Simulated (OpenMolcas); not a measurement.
**C7H9N (m-toluidine): a chain of runs**

Wanted: the energy (HF/ANO-XS-MB), then a single-point energy (CASSCF(8,8)/ANO-XS-VDZ), then a single-point energy (CASPT2(8,8)/ANO-XS-VDZ) of C7H9N (m-toluidine). 

Program for the calculation: OpenMolcas 26.06.

**1. Starting point**

The species is C7H9N (17 atoms), meant as a singlet with charge 0. As SMILES, `Cc1cccc(N)c1`. Geometry: relaxed at GFN2-xTB. This is one conformer, not always the lowest.

Some bond lengths: C1–C2 1.500 Å, C2–C3 1.390 Å, C3–C4 1.384 Å, C4–C5 1.381 Å, C5–C6 1.394 Å, C6–N7 1.383 Å, C2–C8 1.385 Å, C6–C8 1.394 Å, C1–H9 1.088 Å, C1–H10 1.088 Å, C1–H11 1.091 Å, C3–H12 1.080 Å, C4–H13 1.081 Å, C5–H14 1.081 Å, N7–H15 1.007 Å, N7–H16 1.007 Å. Some angles: C1–C2–C3 120.6°, C1–C2–C8 120.3°, C3–C2–C8 119.1°, C2–C3–C4 120.2°, C3–C4–C5 120.6°, C4–C5–C6 120.0°, C5–C6–N7 120.6°, C5–C6–C8 118.9°, N7–C6–C8 120.4°, C2–C8–C6 121.2°.

**2. A single-point energy at HF/ANO-XS-MB (DKH2) (run 1)**

The input, struct.xyz:

```xyz
17

C      1.558910    -1.619710     1.128210
C      0.773700    -0.645910     0.300660
C      1.335990    -0.064650    -0.829450
C      0.612650     0.850950    -1.573310
C     -0.671760     1.198740    -1.205090
C     -1.252720     0.624960    -0.074930
N     -2.563180     0.908000     0.263180
C     -0.514350    -0.293670     0.668960
H      2.258940    -2.176150     0.509330
H      0.899560    -2.321340     1.634040
H      2.131960    -1.086570     1.887910
H      2.340160    -0.329810    -1.125880
H      1.055600     1.300250    -2.450530
H     -1.235180     1.912910    -1.788650
H     -2.826430     0.716720     1.216080
H     -2.941300     1.764030    -0.107860
H     -0.962550    -0.738740     1.547320
```

The input, step1.input:

```
>>> EXPORT MOLCAS_PRINT=2
&GATEWAY
Coord=struct.xyz
Basis=ANO-XS-MB
Group=NoSym
&SEWARD
Relativistic=R02E00
&SCF
PrOrbitals=0
```

Launch:

```
$ export MOLCAS_MEM=1860
$ pymolcas step1.input > step1.log
```

The log of the run (excerpt; [...] marks lines left out):

```text
--- Start Module: gateway ---
[...]
--- Stop Module: gateway /rc=_RC_ALL_IS_WELL_ ---
--- Start Module: seward ---
[...]
      Basis functions           49
--- Stop Module: seward /rc=_RC_ALL_IS_WELL_ ---
[...]
--- Start Module: scf ---
[...]
       Convergence after  12 Iterations
[...]
::    Total SCF energy                               -324.1011248895
[...]
      Total spin, S                                     0.0000000000
[...]
      Total electronic charge=   58.000000
      Total            charge=   -0.000000
[...]
      Dipole Moment (debye):
      Origin of the operator (angstrom)=   -0.1219    0.1154   -0.1308
                   X= -1.3573E+00               Y=  1.0556E+00               Z=  1.3544E+00           Total=  2.1888E+00
      Quadrupole Moment (debye*angstrom):
[...]
--- Stop Module: scf /rc=_RC_ALL_IS_WELL_ ---
[...]
```

Run time: 2.8 s. Hardware: 1 thread of Arm Neoverse V1, shared host; peak memory 0.38 GiB.

**3. The energy at CASSCF(8,8)/ANO-XS-VDZ (DKH2, RICD fitting) (run 2)**

struct.xyz is that of step 2.

The input, step2.input:

```
&GATEWAY
Coord=struct.xyz
Basis=ANO-XS-MB
Group=NoSym
&SEWARD
Relativistic=R02E00
&RASSCF
FileOrb=$CurrDir/step1.ScfOrb
Spin=1
Nactel=8 0 0
Inactive=25
Ras2=8
OrbListing=Nothing
>>> COPY $Project.RunFile RUNFIL1
>>> COPY $Project.RasOrb INPORB
&GATEWAY
Coord=struct.xyz
Basis=ANO-XS-VDZ
Group=NoSym
RICD
&SEWARD
Relativistic=R02E00
>>> COPY $Project.RunFile RUNFIL2
&EXPBAS
&RASSCF
FileOrb=$Project.ExpOrb
Spin=1
Nactel=8 0 0
Inactive=25
Ras2=8
OrbListing=Nothing
OrbAppear=Compact
```

Launch:

```
$ export MOLCAS_MEM=1860
$ pymolcas step2.input > step2.log
```

The log of the run (excerpt; [...] marks lines left out):

```text
--- Start Module: gateway ---
[...]
--- Stop Module: gateway /rc=_RC_ALL_IS_WELL_ ---
[...]
      Basis functions           49
[...]
      Number of active orbitals                  8
[...]
      Spin quantum number                      0.0
[...]
      Active orbitals                            8
[...]
      Number of CSFs                          1764
[...]
      Number of root(s) required                 1
[...]
      Convergence after 24 iterations
[...]
      printout of CI-coefficients larger than  0.05 for root  1
      energy=    -324.187647
      conf/sym  11111111     Coeff  Weight
             1  22220000  -0.93504 0.87431
            18  22202000   0.10324 0.01066
            19  2220ud00   0.07969 0.00635
            20  22200200   0.07594 0.00577
            28  22ud2000  -0.07602 0.00578
            30  22ud0200   0.08815 0.00777
[...]
      Natural orbitals and occupation numbers for root  1
      sym 1:   1.981977   1.961272   1.897416   1.897544   0.106692   0.099963   0.037614   0.017521
      ************************************************************************************************************************
      *                                                    Final results                                                     *
[...]
::    RASSCF root number  1 Total energy:   -324.18764720
[...]
      Basis functions           90
[...]
--- Start Module: expbas ---
[...]
--- Stop Module: expbas /rc=_RC_ALL_IS_WELL_ ---
--- Start Module: rasscf ---
[...]
      Convergence after 12 iterations
[...]
      Natural orbitals and occupation numbers for root  1
      sym 1:   1.980469   1.961263   1.905831   1.904405   0.098579   0.093456   0.036823   0.019173
      ************************************************************************************************************************
      *                                                    Final results                                                     *
[...]
::    RASSCF root number  1 Total energy:   -324.86979579
[...]
      Total electronic charge=   58.000000
      Total            charge=   -0.000000
[...]
      Dipole Moment (debye):
      Origin of the operator (angstrom)=   -0.1219    0.1154   -0.1308
                   X= -2.6904E-01               Y=  1.0325E+00               Z=  1.0470E+00           Total=  1.4949E+00
      Quadrupole Moment (debye*angstrom):
[...]
--- Stop Module: rasscf /rc=_RC_ALL_IS_WELL_ ---
[...]
```

It took 9.6 s on 1 thread of Arm Neoverse V1, shared host; peak memory 0.38 GiB.

**4. The energy at CASPT2(8,8)/ANO-XS-VDZ (DKH2, RICD fitting, ipea shift 0.25 Eh, pt2 variant SS) (run 3)**

struct.xyz is that of step 3.

The input, step3.inp:

```
&GATEWAY
  Coord=struct.xyz
  Basis=ANO-XS-VDZ
  Group=NoSym
  RICD

&SEWARD
  Relativistic=R02E00

&RASSCF
  FileOrb=$CurrDir/step2.RasOrb
  Spin=1
  Nactel=8 0 0
  Inactive=25
  Ras2=8
  OrbListing=Nothing
  OrbAppear=Compact

&CASPT2
  Imaginary=0.2
```

Launch:

```
$ export MOLCAS_MEM=1860
$ pymolcas step3.inp > step3.log
```

The log of the run (excerpt; [...] marks lines left out):

```text
--- Start Module: gateway ---
[...]
--- Stop Module: gateway /rc=_RC_ALL_IS_WELL_ ---
[...]
      Basis functions           90
[...]
--- Start Module: rasscf ---
[...]
      Number of active orbitals                  8
[...]
      Spin quantum number                      0.0
[...]
      Active orbitals                            8
[...]
      Number of CSFs                          1764
[...]
      Number of root(s) required                 1
[...]
      Convergence after  7 iterations
[...]
      printout of CI-coefficients larger than  0.05 for root  1
      energy=    -324.869796
      conf/sym  11111111     Coeff  Weight
             1  22220000  -0.93850 0.88078
            18  22202000   0.14251 0.02031
            29  22udud00   0.11108 0.01234
            41  2u2du0d0  -0.10915 0.01191
            60  22020200   0.14164 0.02006
            72  2ud20ud0  -0.10442 0.01090
[...]
      Natural orbitals and occupation numbers for root  1
      sym 1:   1.980470   1.961263   1.905829   1.904402   0.098582   0.093458   0.036824   0.019172
      ************************************************************************************************************************
      *                                                    Final results                                                     *
[...]
::    RASSCF root number  1 Total energy:   -324.86979579
[...]
      Total electronic charge=   58.000000
      Total            charge=   -0.000000
[...]
      Dipole Moment (debye):
      Origin of the operator (angstrom)=   -0.1219    0.1154   -0.1308
                   X= -2.6904E-01               Y=  1.0325E+00               Z=  1.0470E+00           Total=  1.4949E+00
      Quadrupole Moment (debye*angstrom):
[...]
--- Stop Module: rasscf /rc=_RC_ALL_IS_WELL_ ---
[...]
--- Start Module: caspt2 ---
[...]
      E2 (Variational):          -0.6133127057
      Total energy:            -325.4831084966
[...]
      Reference weight:           0.81349
[...]
::    CASPT2 Root  1     Total energy:   -325.48310850
[...]
--- Stop Module: caspt2 /rc=_RC_ALL_IS_WELL_ ---
[...]
```

Run time: 7.8 s. Hardware: 1 thread of Arm Neoverse V1, shared host; peak memory 0.084 GiB.

**5. Outcome**

| quantity | value |
| --- | --- |
| run 1, HF/ANO-XS-MB: total energy | -324.10112 Eh |
| run 1, HF/ANO-XS-MB: dipole moment | 2.19 D |
| run 1, HF/ANO-XS-MB: HOMO energy | -10.11 eV |
| run 1, HF/ANO-XS-MB: LUMO energy | 1.95 eV |
| run 1, HF/ANO-XS-MB: HOMO–LUMO gap | 12.06 eV |
| run 2, CASSCF(8,8)/ANO-XS-VDZ: total energy | -324.86980 Eh |
| run 2, CASSCF(8,8)/ANO-XS-VDZ: dipole moment (CASSCF density) | 1.49 D |
| run 3, CASPT2(8,8)/ANO-XS-VDZ: total energy | -325.48311 Eh |
| run 3, CASPT2(8,8)/ANO-XS-VDZ: dipole moment (CASSCF density) | 1.49 D |

In words: Mulliken charges (run 1, HF/ANO-XS-MB) run from -0.73 on C1 to +0.27 on H13; they depend strongly on the basis. Mulliken charges (run 2, CASSCF(8,8)/ANO-XS-VDZ) run from -0.83 on N7 to +0.37 on C6; they depend strongly on the basis. Mulliken charges (run 3, CASPT2(8,8)/ANO-XS-VDZ) of the CASSCF density run from -0.83 on N7 to +0.37 on C6; they depend strongly on the basis.
